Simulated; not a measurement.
# Be2Si2P: one candidate of a structure search, part 2 of 3

Aim: relax a trial structure of Be2Si2P and see where it ends.

DFT PBE, scalar-relativistic, plane waves, PAW. Earlier steps stand in the parts before.

**4. Full relaxation**

The end of the coarse run is made exact in the group found at a tolerance of 0.06 Å and reduced to its primitive cell.

The input, input.yaml:

```yaml
crystal:
  lattice:
    - [3.5442453936, -2.1265640719, 0.0]
    - [3.5442453936, 2.1265640719, 0.0]
    - [-3.3123028775, 0.0, 4.5938842539]
  atoms:
    - { symbol: Be, position: [0.2483558563, 0.7516441437, 0.5] }
    - { symbol: Be, position: [0.7516441437, 0.2483558563, 0.5] }
    - { symbol: Si, position: [0.356485196, 0.356485196, 0.7266861329] }
    - { symbol: Si, position: [0.643514804, 0.643514804, 0.2733138671] }
    - { symbol: P, position: [0.0, 0.0, 0.0] }
basis:
  ecutwfc: 420
kpoints:
  mp_grid: { grid: [12, 12, 8] }
hamiltonian:
  xc: pbe
scf:
  occupations: { method: gaussian, width: 0.1 }
output:
  forces: true
  stress: true
  eigenvalues: true
  write_density: true
  write_potential: true
  elf: true
  volumetric_format: npy
relax:
  adjacent_minimum: "off"
  f_tol: 0.01
  max_steps: 80
  cell: { stress_tol: 0.05 }
```

On the command line:

```sh
$ dft run input.yaml --threads 1 --pin off --max-ram 2560MiB --backend cpu --events-out ev --progress --plain --runs-dir out
```

The log of the run:

```text
Warning: RAYON_NUM_THREADS=1 ignored (pool sized by the plan → 1); use --threads N
Engine: dft, x86_64-unknown-linux-gnu
Pseudopotentials: kind: paw
Pseudopotential: Be, paw, valence charge 2, recommended cutoff 420 eV (normal), Be.paw
Pseudopotential: Si, paw, valence charge 4, recommended cutoff 420 eV (normal), Si.paw
Pseudopotential: P, paw, valence charge 5, recommended cutoff 420 eV (normal), P.paw
Functional definition: PBE
  parameter kappa = 0.804
  parameter beta = 0.06672455060314922
  exchange = pbe_x(kappa = kappa, mu = beta*pi^2/3)
  correlation = pbe_c(beta = beta)
Crystal: 5 atoms, lattice volume = 69.249 Å³
Basis set: ecut = 420 eV, 1349 PW (Γ), exchange–correlation on 60×60×80 points (8 copies of the dense FFT grid, shifted against one another)
Bands: 14, of which v1, the nominal top of the filled ones, is band 9 counted from 1 (8 counted from 0)
Symmetry: 4 space group operations
Space group: C2/m (ITA 12), of the structure as read, at distance tolerance 4.1e-5 Å
k-points: 320 of 1152
Non-local potential: Be, projectors of the file, l = 0: 2, l = 1: 2, l = 2: 1
Non-local potential: Si, projectors of the file, l = 0: 2, l = 1: 2, l = 2: 2
Non-local potential: P, projectors of the file, l = 0: 2, l = 1: 2, l = 2: 2
PAW form: soft (Blöchl's): semilocal exchange-correlation on the pseudo side does not see the compensation charge
PAW one-centre angular grid: Be, 110 points (default); XC on 64 Gauss nodes
PAW one-centre angular grid: Si, 110 points (default); XC on 64 Gauss nodes
PAW one-centre angular grid: P, 110 points (default); XC on 64 Gauss nodes
Initial density: superposition of atomic densities (neutral atoms: chi_scale 0, normalization atom), corrected by the library's trained network
Initial wavefunctions: pseudopotential atomic-orbital guess
Functional: x = pbe(κ = 0.804, μ = 0.2195149727645171), c = pbe(β = 0.06672455060314922)
SCF iter   1: F=—  HF=-2211.056287 eV  |F-HF|=—  |Δ(HF+E_count)|=         —  Δρ=2.50e-3  dr2=5.14e-3  ethr=1.77e-3  ⟨swp⟩=7.1  Hψ=32710  notcnv=0
preconditioner: auto → Kerker (q_TF=auto, 2.159 Å⁻¹)  [metal: Δε(μ)=0.005 eV  Ē_g=8.426 eV  σ=0.100 eV  W_gap=0.03  n_scr=12 (ndim 8)  ℏωp=18.4 eV  f_vac=0.000  D(μ)=1.57/eV (n_scr^D=12)]
SCF iter   2: F=—  HF=-2211.055930 eV  |F-HF|=—  |Δ(HF+E_count)|=   3.56e-4  Δρ=1.49e-3  dr2=1.91e-3  ethr=3.02e-5  ⟨swp⟩=2.1  Hψ=8401  notcnv=0
SCF iter   3: F=—  HF=-2211.055774 eV  |F-HF|=—  |Δ(HF+E_count)|=   1.56e-4  Δρ=3.95e-4  dr2=2.63e-4  ethr=1.12e-5  ⟨swp⟩=2.8  Hψ=7019  notcnv=0
SCF iter   4: F=—  HF=-2211.055735 eV  |F-HF|=—  |Δ(HF+E_count)|=   3.89e-5  Δρ=1.75e-4  dr2=6.26e-5  ethr=1.55e-6  ⟨swp⟩=1.5  Hψ=4995  notcnv=0
SCF iter   5: F=—  HF=-2211.055709 eV  |F-HF|=—  |Δ(HF+E_count)|=   2.56e-5  Δρ=3.45e-5  dr2=1.43e-6  ethr=3.68e-7  ⟨swp⟩=2.6  Hψ=6208  notcnv=0
SCF iter   6: F=—  HF=-2211.055710 eV  |F-HF|=—  |Δ(HF+E_count)|=   1.65e-7  Δρ=1.14e-5  dr2=1.59e-7  ethr=8.40e-9  ⟨swp⟩=2.6  Hψ=6968  notcnv=0
SCF iter   7: F=-2211.055710 eV  HF=-2211.055710 eV  |F-HF|=8.44e-9  |Δ(HF+E_count)|=   2.41e-9  Δρ=3.04e-6  dr2=1.40e-8  ethr=5.88e-10  ⟨swp⟩=11.5  Hψ=31237  notcnv=0
SCF 1 converged in 7 iterations: F = -2211.055710 eV  dr2 = 1.40e-8
relax step   1: F+E_penalty+E_count = -2211.05570958 eV  Δ(F+E_penalty+E_count) = +0.000e0 eV  max|allowed force component| = 7.119e-2 eV/Å  Δτ_max = 0.0000 Å  P = +0.066 GPa  Ω = 69.249 Å³  (7 SCF iters, dr2 threshold 1.00e-7 eV, accepted)
Crystal: 5 atoms, lattice volume = 69.217 Å³
Basis set: ecut = 420 eV, 1337 PW (Γ), exchange–correlation on 60×60×80 points (8 copies of the dense FFT grid, shifted against one another)
Initial density: handed on by an earlier stage of this run
Initial wavefunctions: those handed on with the density
iter 1 solved again at ethr=8.18e-6 eV; its pass at ethr=3.10e-3 eV (dr2=1.39e-3 eV) is discarded
SCF iter   1: F=—  HF=-2211.064241 eV  |F-HF|=—  |Δ(HF+E_count)|=         —  Δρ=1.20e-3  dr2=1.41e-3  ethr=8.18e-6  ⟨swp⟩=1.2  Hψ=33316  notcnv=0
preconditioner: auto → Kerker (q_TF=auto, 2.159 Å⁻¹)  [metal: Δε(μ)=0.009 eV  Ē_g=8.437 eV  σ=0.100 eV  W_gap=0.05  n_scr=12 (ndim 8)  ℏωp=18.4 eV  f_vac=0.000  D(μ)=1.70/eV (n_scr^D=12)]
SCF iter   2: F=—  HF=-2211.064000 eV  |F-HF|=—  |Δ(HF+E_count)|=   2.41e-4  Δρ=6.85e-4  dr2=4.31e-4  ethr=8.18e-6  ⟨swp⟩=1.0  Hψ=4480  notcnv=0
SCF iter   3: F=—  HF=-2211.063907 eV  |F-HF|=—  |Δ(HF+E_count)|=   9.34e-5  Δρ=7.99e-5  dr2=5.25e-6  ethr=2.54e-6  ⟨swp⟩=2.6  Hψ=7043  notcnv=0
SCF iter   4: F=-2211.063907 eV  HF=-2211.063907 eV  |F-HF|=8.36e-10  |Δ(HF+E_count)|=   2.18e-7  Δρ=1.48e-5  dr2=2.16e-7  ethr=2.94e-9  ⟨swp⟩=11.2  Hψ=37830  notcnv=0
SCF 2 converged in 4 iterations: F = -2211.063907 eV  dr2 = 2.16e-7
relax step   2: F+E_penalty+E_count = -2211.06390719 eV  Δ(F+E_penalty+E_count) = -8.198e-3 eV  max|allowed force component| = 9.550e-2 eV/Å  Δτ_max = 0.0146 Å  P = +0.091 GPa  Ω = 69.217 Å³  energy of the carried Pulay correction = +4.753e-6 eV  (4 SCF iters, dr2 threshold 5.00e-7 eV, accepted)
Crystal: 5 atoms, lattice volume = 69.121 Å³
Basis set: ecut = 420 eV, 1343 PW (Γ), exchange–correlation on 60×60×80 points (8 copies of the dense FFT grid, shifted against one another)
iter 1 solved again at ethr=5.76e-5 eV; its pass at ethr=3.10e-3 eV (dr2=9.79e-3 eV) is discarded
SCF iter   1: F=—  HF=-2211.073696 eV  |F-HF|=—  |Δ(HF+E_count)|=         —  Δρ=3.02e-3  dr2=9.97e-3  ethr=5.76e-5  ⟨swp⟩=1.0  Hψ=34731  notcnv=0
preconditioner: auto → Kerker (q_TF=auto, 2.160 Å⁻¹)  [metal: Δε(μ)=0.005 eV  Ē_g=8.442 eV  σ=0.100 eV  W_gap=0.03  n_scr=12 (ndim 8)  ℏωp=18.4 eV  f_vac=0.000  D(μ)=1.63/eV (n_scr^D=12)]
SCF iter   2: F=—  HF=-2211.071721 eV  |F-HF|=—  |Δ(HF+E_count)|=   1.97e-3  Δρ=1.64e-3  dr2=2.75e-3  ethr=5.76e-5  ⟨swp⟩=1.0  Hψ=4494  notcnv=0
SCF iter   3: F=—  HF=-2211.071109 eV  |F-HF|=—  |Δ(HF+E_count)|=   6.12e-4  Δρ=1.89e-4  dr2=1.98e-5  ethr=1.61e-5  ⟨swp⟩=2.6  Hψ=6955  notcnv=0
SCF iter   4: F=—  HF=-2211.071110 eV  |F-HF|=—  |Δ(HF+E_count)|=   1.02e-6  Δρ=5.02e-5  dr2=1.70e-6  ethr=1.17e-7  ⟨swp⟩=2.2  Hψ=7018  notcnv=0
SCF iter   5: F=-2211.071110 eV  HF=-2211.071110 eV  |F-HF|=1.77e-9  |Δ(HF+E_count)|=   4.08e-7  Δρ=7.94e-6  dr2=5.62e-8  ethr=2.94e-9  ⟨swp⟩=10.7  Hψ=35370  notcnv=0
SCF 3 converged in 5 iterations: F = -2211.071110 eV  dr2 = 5.62e-8
relax step   3: F+E_penalty+E_count = -2211.07111018 eV  Δ(F+E_penalty+E_count) = -7.203e-3 eV  max|allowed force component| = 2.497e-2 eV/Å  Δτ_max = 0.0346 Å  P = +0.252 GPa  Ω = 69.121 Å³  energy of the carried Pulay correction = +1.891e-5 eV  (5 SCF iters, dr2 threshold 5.00e-7 eV, accepted)
Crystal: 5 atoms, lattice volume = 69.438 Å³
Basis set: ecut = 420 eV, 1351 PW (Γ), exchange–correlation on 60×60×80 points (8 copies of the dense FFT grid, shifted against one another)
iter 1 solved again at ethr=3.09e-6 eV; its pass at ethr=3.10e-3 eV (dr2=5.25e-4 eV) is discarded
SCF iter   1: F=—  HF=-2211.071575 eV  |F-HF|=—  |Δ(HF+E_count)|=         —  Δρ=6.49e-4  dr2=5.55e-4  ethr=3.09e-6  ⟨swp⟩=2.4  Hψ=32301  notcnv=0
preconditioner: auto → Kerker (q_TF=auto, 2.158 Å⁻¹)  [metal: Δε(μ)=0.020 eV  Ē_g=8.416 eV  σ=0.100 eV  W_gap=0.11  n_scr=12 (ndim 8)  ℏωp=18.4 eV  f_vac=0.000  D(μ)=1.73/eV (n_scr^D=12)]
SCF iter   2: F=—  HF=-2211.071462 eV  |F-HF|=—  |Δ(HF+E_count)|=   1.13e-4  Δρ=3.50e-4  dr2=1.54e-4  ethr=3.09e-6  ⟨swp⟩=1.0  Hψ=4487  notcnv=0
SCF iter   3: F=—  HF=-2211.071416 eV  |F-HF|=—  |Δ(HF+E_count)|=   4.60e-5  Δρ=7.62e-5  dr2=8.82e-6  ethr=9.08e-7  ⟨swp⟩=2.0  Hψ=6674  notcnv=0
SCF iter   4: F=—  HF=-2211.071415 eV  |F-HF|=—  |Δ(HF+E_count)|=   1.27e-6  Δρ=2.26e-5  dr2=5.35e-7  ethr=5.19e-8  ⟨swp⟩=2.2  Hψ=6944  notcnv=0
SCF iter   5: F=-2211.071415 eV  HF=-2211.071415 eV  |F-HF|=2.44e-9  |Δ(HF+E_count)|=   9.87e-8  Δρ=3.49e-6  dr2=1.16e-8  ethr=2.94e-9  ⟨swp⟩=9.8  Hψ=34098  notcnv=0
SCF 4 converged in 5 iterations: F = -2211.071415 eV  dr2 = 1.16e-8
relax step   4: F+E_penalty+E_count = -2211.07141475 eV  Δ(F+E_penalty+E_count) = -3.046e-4 eV  max|allowed force component| = 2.704e-2 eV/Å  Δτ_max = 0.0039 Å  P = -0.148 GPa  Ω = 69.438 Å³  energy of the carried Pulay correction = -2.789e-5 eV  (5 SCF iters, dr2 threshold 5.00e-7 eV, accepted)
Crystal: 5 atoms, lattice volume = 69.347 Å³
Basis set: ecut = 420 eV, 1347 PW (Γ), exchange–correlation on 60×60×80 points (8 copies of the dense FFT grid, shifted against one another)
iter 1 solved again at ethr=7.25e-7 eV; its pass at ethr=3.10e-3 eV (dr2=1.23e-4 eV) is discarded
SCF iter   1: F=—  HF=-2211.071722 eV  |F-HF|=—  |Δ(HF+E_count)|=         —  Δρ=3.37e-4  dr2=1.36e-4  ethr=7.25e-7  ⟨swp⟩=2.4  Hψ=31478  notcnv=0
preconditioner: auto → Kerker (q_TF=auto, 2.158 Å⁻¹)  [metal: Δε(μ)=0.005 eV  Ē_g=8.423 eV  σ=0.100 eV  W_gap=0.03  n_scr=12 (ndim 8)  ℏωp=18.4 eV  f_vac=0.000  D(μ)=1.67/eV (n_scr^D=12)]
SCF iter   2: F=—  HF=-2211.071688 eV  |F-HF|=—  |Δ(HF+E_count)|=   3.38e-5  Δρ=1.81e-4  dr2=3.80e-5  ethr=7.25e-7  ⟨swp⟩=1.0  Hψ=4542  notcnv=0
SCF iter   3: F=—  HF=-2211.071677 eV  |F-HF|=—  |Δ(HF+E_count)|=   1.14e-5  Δρ=2.48e-5  dr2=7.80e-7  ethr=2.23e-7  ⟨swp⟩=2.6  Hψ=6993  notcnv=0
SCF iter   4: F=-2211.071677 eV  HF=-2211.071677 eV  |F-HF|=1.26e-8  |Δ(HF+E_count)|=   8.92e-8  Δρ=8.36e-6  dr2=8.43e-8  ethr=2.10e-9  ⟨swp⟩=10.3  Hψ=34395  notcnv=0
SCF 5 converged in 4 iterations: F = -2211.071677 eV  dr2 = 8.43e-8
relax step   5: F+E_penalty+E_count = -2211.07167683 eV  Δ(F+E_penalty+E_count) = -2.621e-4 eV  max|allowed force component| = 1.112e-2 eV/Å  Δτ_max = 0.0019 Å  P = -0.022 GPa  Ω = 69.347 Å³  energy of the carried Pulay correction = -1.452e-5 eV  (4 SCF iters, dr2 threshold 3.57e-7 eV, accepted)
Crystal: 5 atoms, lattice volume = 69.332 Å³
iter 1 solved again at ethr=1.23e-7 eV; its pass at ethr=3.10e-3 eV (dr2=2.08e-5 eV) is discarded
SCF iter   1: F=—  HF=-2211.071713 eV  |F-HF|=—  |Δ(HF+E_count)|=         —  Δρ=1.14e-4  dr2=2.17e-5  ethr=1.23e-7  ⟨swp⟩=2.6  Hψ=30912  notcnv=0
preconditioner: auto → Kerker (q_TF=auto, 2.158 Å⁻¹)  [metal: Δε(μ)=0.004 eV  Ē_g=8.423 eV  σ=0.100 eV  W_gap=0.02  n_scr=12 (ndim 8)  ℏωp=18.4 eV  f_vac=0.000  D(μ)=1.69/eV (n_scr^D=12)]
SCF iter   2: F=—  HF=-2211.071705 eV  |F-HF|=—  |Δ(HF+E_count)|=   7.81e-6  Δρ=6.09e-5  dr2=5.79e-6  ethr=1.23e-7  ⟨swp⟩=1.0  Hψ=4509  notcnv=0
SCF iter   3: F=—  HF=-2211.071703 eV  |F-HF|=—  |Δ(HF+E_count)|=   1.66e-6  Δρ=6.90e-6  dr2=5.13e-8  ethr=3.40e-8  ⟨swp⟩=2.6  Hψ=6790  notcnv=0
SCF iter   4: F=-2211.071703 eV  HF=-2211.071703 eV  |F-HF|=5.60e-10  |Δ(HF+E_count)|=   7.53e-9  Δρ=1.98e-6  dr2=3.64e-9  ethr=1.48e-10  ⟨swp⟩=8.5  Hψ=27250  notcnv=0
SCF 6 converged in 4 iterations: F = -2211.071703 eV  dr2 = 3.64e-9
relax step   6: F+E_penalty+E_count = -2211.07170309 eV  Δ(F+E_penalty+E_count) = -2.627e-5 eV  max|allowed force component| = 4.900e-4 eV/Å  Δτ_max = 0.0013 Å  P = -0.009 GPa  Ω = 69.332 Å³  energy of the carried Pulay correction = -1.221e-5 eV  (4 SCF iters, dr2 threshold 2.52e-8 eV, accepted)
Initial wavefunctions: pseudopotential atomic-orbital guess (no wavefunctions were taken with the density)
iter 1 solved again at ethr=3.05e-6 eV; its pass at ethr=3.10e-3 eV (dr2=5.18e-4 eV) is discarded
SCF iter   1: F=—  HF=-2211.071819 eV  |F-HF|=—  |Δ(HF+E_count)|=         —  Δρ=2.41e-5  dr2=4.09e-8  ethr=3.05e-6  ⟨swp⟩=2.4  Hψ=41735  notcnv=0
eigensolver tolerance schedule: the retry pair's looser diagonalisation over-reported the residual by 12657.80 of it (diagonalisation noise at an unbounded share of the residual, at the tolerance the schedule requests for it); recorded, not acted on — ethr = c·dr2/N_el stays at c = 1.0e-1
preconditioner: auto → Kerker (q_TF=auto, 2.158 Å⁻¹)  [metal: Δε(μ)=0.003 eV  Ē_g=8.423 eV  σ=0.100 eV  W_gap=0.02  n_scr=12 (ndim 8)  ℏωp=18.4 eV  f_vac=0.000  D(μ)=1.69/eV (n_scr^D=12)]
SCF iter   2: F=—  HF=-2211.071816 eV  |F-HF|=—  |Δ(HF+E_count)|=   3.02e-6  Δρ=1.28e-5  dr2=1.14e-8  ethr=2.41e-10  ⟨swp⟩=2.9  Hψ=9428  notcnv=0
SCF iter   3: F=—  HF=-2211.071817 eV  |F-HF|=—  |Δ(HF+E_count)|=   1.54e-7  Δρ=1.27e-6  dr2=5.81e-10  ethr=6.69e-11  ⟨swp⟩=2.0  Hψ=7223  notcnv=0
SCF iter   4: F=—  HF=-2211.071817 eV  |F-HF|=—  |Δ(HF+E_count)|=  8.91e-10  Δρ=3.87e-7  dr2=1.04e-10  ethr=3.42e-12  ⟨swp⟩=2.7  Hψ=7248  notcnv=0
SCF iter   5: F=-2211.071817 eV  HF=-2211.071817 eV  |F-HF|=4.55e-13  |Δ(HF+E_count)|=  2.50e-11  Δρ=8.74e-8  dr2=8.22e-12  ethr=1.00e-12  ⟨swp⟩=7.0  Hψ=23722  notcnv=0
SCF 7 converged in 5 iterations: F = -2211.071817 eV  dr2 = 8.22e-12
relax step   7: F+E_penalty+E_count = -2211.07181655 eV  Δ(F+E_penalty+E_count) = -1.135e-4 eV  max|allowed force component| = 5.955e-4 eV/Å  Δτ_max = 0.0000 Å  P = -0.006 GPa  Ω = 69.332 Å³  stress off target by 1.74e-2 GPa  SCF on the basis re-selected at this cell (its energy is not comparable with the rows above)  (5 SCF iters)
basis re-selected at this cell: Δ(F+E_penalty+E_count) = -1.135e-4 eV, ΔP = +0.003 GPa vs the last step (what re-selecting the basis moved, of the pressure what is left beyond the Pulay correction that the steps carried, after the strain that the cell walked since its last selection, with what the two solves' SCF thresholds leave and, on support functions, any second-order correction that the steps lacked; it is no measure of the basis error at this ecutwfc). This SCF's stress stands 1.74e-2 GPa from its target on what of the cell is left free (relax.cell.stress_tol is 5.00e-2 GPa) and its largest allowed force component is 5.96e-4 eV/Å (relax.f_tol is 1.00e-2 eV/Å): within both
SCF converged after 5 iterations
Free energy (F): -2211.071817 eV
Harris-Foulkes:  -2211.071817 eV  (|F-HF|=4.55e-13)
Internal energy: -2211.063366 eV  (E = F + TS)
E sigma→0 (E₀):  -2211.067591 eV
Entropy (-TS):   -0.008451 eV (-1.690 meV/atom)
Fermi energy:    7.821012 eV
--- Per-component energies (eV) ---
  E_band       = 42.247256
  E_kinetic    = 190.040949
  E_local      = -75.847517  (includes V_loc(G=0)·N_el)
  E_nonlocal   = 94.394856
  E_hartree    = 21.781533
  E_xc         = -210.672753
  E_vxc        = -195.031244  (∫ρ·V_xc dr)
  E_paw        = -1713.488793  (= ΣΔE_a)
  E_vpaw       = -14.872855  (= ΣTr[D̂ρ^β])
  E_aug_tail   = 0.000015  (compensation charges beyond the density's cutoff)
  E_ewald      = -517.271656
  E_smearing   = -0.008451  (= −TS)
  E_closure    = 0.000000  (closes the sum)
  Σ components = -2211.071817   (vs F -2211.071817, Δ=0.00e0)
--- Forces (eV/Å), atoms counted from 1 ---
  atom   1  Be     0.00000000     0.00046051     0.00000000
  atom   2  Be    -0.00000000    -0.00046051    -0.00000000
  atom   3  Si    -0.00059553     0.00000000     0.00030940
  atom   4  Si     0.00059553     0.00000000    -0.00030940
  atom   5  P      0.00000000     0.00000000     0.00000000
  max |Σ_I F_I| component: 3.94e-31 eV/Å
--- Stress (GPa, compression-positive) ---
       -0.015482       0.000000      -0.005578
        0.000000      -0.000341       0.000000
       -0.005580       0.000000      -0.001092
  P = ⅓ Tr σ = -0.0056 GPa (-0.056 kbar)
--- Band table (eV; the first three rows and the last of 320) ---
  k-point 0: bands = ["-5.5922", "0.7534", "1.3718", "3.4190", "4.5871", "4.7984", "5.3734", "5.4004", "6.6163", "8.2775", "9.2044", "10.4669", "10.8041", "12.1891"]
  k-point 1: bands = ["-5.5026", "-0.3206", "2.3988", "3.2192", "4.6446", "4.8828", "5.3371", "5.7704", "6.9171", "8.2054", "9.3199", "10.0839", "11.3010", "11.6468"]
  k-point 2: bands = ["-5.2456", "-1.5057", "2.8830", "3.0795", "5.0707", "5.2621", "5.3240", "6.6951", "7.6129", "7.8376", "9.6691", "9.7071", "11.3436", "11.5446"]
  k-point 319: bands = ["-4.6965", "0.3992", "1.4019", "2.4064", "2.7721", "3.9916", "4.0264", "4.9543", "5.7284", "7.1567", "12.8388", "13.0911", "13.6530", "13.7954"]
--- Relaxed structure (6 steps of the walk, 6 accepted, 1 SCFs on fresh bases) ---
  F+E_penalty+E_count = -2211.07181655 eV   max|allowed force component| = 5.955e-4 eV/Å   (the final SCF, on the basis selected at the relaxed cell)
  cell:  # Å, volume = 69.3316 Å³
    - [3.551935471726129, -2.151225589370872, -0.08509332594425578]
    - [3.551935471726129, 2.151225589370872, -0.08509332594425578]
    - [-3.429783670117958, 5.4782509163123215e-18, 4.618970228691675]
  atoms:
    - { symbol: Be, position: [0.24988526084358426, 0.7501147391564158, 0.5000000000000001] }
    - { symbol: Be, position: [0.7501147391564158, 0.24988526084358426, 0.5000000000000001] }
    - { symbol: Si, position: [0.36424747103936694, 0.36424747103936694, 0.7292069353236631] }
    - { symbol: Si, position: [0.6357525289606332, 0.6357525289606332, 0.27079306467633735] }
    - { symbol: P, position: [2.1635990929766e-20, 2.1635990929766e-20, 1.5104633726930377e-19] }
```

Wall time 5 min (1 thread of Intel Xeon at 2.50GHz (Skylake/Cascade Lake), shared host); peak memory 0.62 GiB.

Step by step:

| step | E - E(step 1) (eV/cell) | largest force component (eV/Å) | pressure (GPa) | volume (Å³) |
| --- | --- | --- | --- | --- |
| 1 | 0.0000 | 0.0712 | 0.07 | 69.25 |
| 2 | -0.0082 | 0.0955 | 0.09 | 69.22 |
| 3 | -0.0154 | 0.0250 | 0.25 | 69.12 |
| 4 | -0.0157 | 0.0270 | -0.15 | 69.44 |
| 5 | -0.0160 | 0.0111 | -0.02 | 69.35 |
| 6 | -0.0160 | 0.0005 | -0.01 | 69.33 |
| 7 | -0.0161 | 0.0006 | -0.01 | 69.33 |

Step 1 is the start. Step 7 repeats the geometry before it on a plane-wave basis chosen anew for that cell, so its energy need not be comparable with the rows above.

Lengths and angles in the start's conventional setting:

|  | before | after | change |
| --- | --- | --- | --- |
| a (Å) | 7.088 | 7.106 | +0.2 % |
| b (Å) | 4.253 | 4.302 | +1.2 % |
| c (Å) | 5.663 | 5.753 | +1.6 % |
| β (°) | 125.79 | 127.97 | +1.7 % |
| volume (Å³/atom) | 13.85 | 13.87 | +0.1 % |
| shortest distance (Å) | 2.113 | 2.150 | +1.8 % |
| space group (0.01 Å) | C2/m | C2/m | same |

The run keeps the 4 symmetry operations of the start, so it could not have lowered the symmetry.

The maps below are laid out on this run's own conventional cell (a, b, c = 7.106, 4.302, 5.753 Å).

Density in a lattice plane of the grid's cell (edges 7.11 and 5.75 Å, at 0.000 of the third edge), which holds Si and P.

Values in e/Å³, 10 rows by 12 columns:
```
0.66 0.37 0.09 0.08 0.23 0.44 0.41 0.18 0.07 0.12 0.48 0.59
0.29 0.12 0.10 0.25 0.29 0.17 0.35 0.17 0.09 0.16 0.40 0.50
0.12 0.14 0.28 0.46 0.08 0.32 0.38 0.18 0.12 0.14 0.17 0.16
0.20 0.29 0.44 0.40 0.34 0.46 0.32 0.21 0.16 0.13 0.13 0.15
0.30 0.29 0.27 0.25 0.27 0.29 0.30 0.29 0.27 0.25 0.27 0.29
0.20 0.15 0.13 0.13 0.16 0.21 0.32 0.46 0.34 0.40 0.44 0.29
0.12 0.16 0.17 0.14 0.12 0.18 0.38 0.32 0.08 0.46 0.28 0.14
0.29 0.50 0.40 0.16 0.09 0.17 0.35 0.17 0.29 0.25 0.10 0.12
0.66 0.59 0.48 0.12 0.07 0.18 0.41 0.44 0.23 0.08 0.09 0.37
0.03 0.68 0.25 0.06 0.09 0.28 0.46 0.28 0.09 0.06 0.25 0.68
```
Columns run along the first of these edges and rows up along the second, over one cell in 12 and 10 even steps from the bottom left corner. Atoms in the plane (fractional): Si at (0.36, 0.73), Si at (0.64, 0.27), P at (0.00, 0.00).

ELF in the same plane.

Ten even steps from ' ' (0.02) to '@' (0.92):
```
  **@@%%++..  ..--**%%@@%%##++::    ::##@@%%--  
%%@@%%==....::==++**********==::....==##@@%%****
%%**--..::==****==------++**++--..::==##%%%%%%%%
--::::--**%%%%++--==--++%%%%**--..::--++******++
::::++##@@@@%%======**@@@@%%**--::....::::::::..
==**%%@@@@@@##----##@@@@@@%%**==::............::
##%%@@@@@@%%++==##@@@@@@%%##**++==--::::::--++**
##%%%%%%##++==++##%%%%%%##%%%%%%##++==++##%%%%%%
##**++--::::::--==++**##%%@@@@@@##==++%%@@@@@@%%
==::............::==**%%@@@@@@##----##@@@@@@%%**
::..::::::::....::--**%%@@@@**======%%@@@@##++::
--++******++--::..--**%%%%++--==--++%%%%**--::::
%%%%%%%%%%##==::..--++**++------==****==::..--**
%%****%%@@##==....::==**********++==::....==%%@@
    --%%@@##::    ::++##%%@@%%**--..  ..++%%@@**
    ##@@%%==    ..==##%%@@%%##==..    ==%%@@##  
```
Columns run along the first of these edges and rows up along the second, over one cell in 24 and 16 even steps from the bottom left corner. Atoms in the plane (fractional): Si at (0.36, 0.73), Si at (0.64, 0.27), P at (0.00, 0.00).

Both are smooth fields of the valence electrons: close to the nuclei they are not physical.

Maxima of ELF outside the ion cores: 0.92 beside Si, off the lines to its neighbours, 1.0 Å from Si; 0.89 beside P, off the lines to its neighbours, 0.8 Å from P; 0.85 on the Si–Si line, 1.2 Å from Si.

(Part 2 of 3 ends here.)
